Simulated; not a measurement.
# HgF: the cost of one run

Computed with an electronic-structure code (DFT PBE+D3(BJ), scalar-relativistic, plane waves, PAW, unless a step's input says otherwise).

5 further runs of the same task are left out: 3 that didn't finish, 2 set aside as unsound or not needed.

## (1) Starting point

It takes space group I4/mmm (No. 139, tetragonal). The conventional cell has a = 3.749 Å, b = 3.749 Å, c = 10.945 Å, α = 90.00°, β = 90.00°, γ = 90.00°. Around Hg (site symmetry 4mm) lie 1 F at 2.15 Å. F (site symmetry 4mm) is surrounded by 1 Hg at 2.15 Å.

As a file:

```xyz
4
Lattice="-1.8747 1.8747 5.4723 1.8747 -1.8747 5.4723 1.8747 1.8747 -5.4723" Properties=species:S:1:pos:R:3 pbc="T T T"
Hg    0.0000    0.0000    1.2747
Hg    0.0000    0.0000    9.6698
F     0.0000    0.0000    3.4295
F     0.0000    0.0000    7.5150
```

It is the result of an earlier relaxation at this level (volume 19.23 Å³/atom; gap on the mesh: 1.73 eV).

## (2) Volume × 0.97

The input, input.yaml:

```yaml
crystal:
  lattice:
    - [-1.8558114583, 1.8558114583, 5.4169759007]
    - [1.8558114583, -1.8558114583, 5.4169759007]
    - [1.8558114583, 1.8558114583, -5.4169759007]
  atoms:
    - { symbol: Hg, position: [0.1164726775, 0.1164726775, 0.0] }
    - { symbol: Hg, position: [0.8835273225, 0.8835273225, 0.0] }
    - { symbol: F, position: [0.3133525247, 0.3133525247, 0.0] }
    - { symbol: F, position: [0.6866474753, 0.6866474753, 0.0] }
basis:
  ecutwfc: 420
kpoints:
  mp_grid: { grid: [10, 10, 10] }
hamiltonian:
  xc: pbe
  dispersion: d3bj
scf:
  occupations: { method: gaussian, width: 0.02 }
output:
  forces: true
  stress: true
  eigenvalues: true
  write_density: true
  write_potential: true
  elf: true
  volumetric_format: npy
relax:
  adjacent_minimum: "off"
  f_tol: 0.01
  max_steps: 30
  cell: { stress_tol: 0.1, fix: [volume] }
```

Command:

```
> dft run input.yaml --threads 1 --pin off --max-ram 2560MiB --backend cpu --events-out ev --progress --plain --runs-dir out
```

Q: Estimate wall time and peak memory on 1 thread of Arm Neoverse V1, shared host.

About 75 s, with a peak of 0.51 GiB.
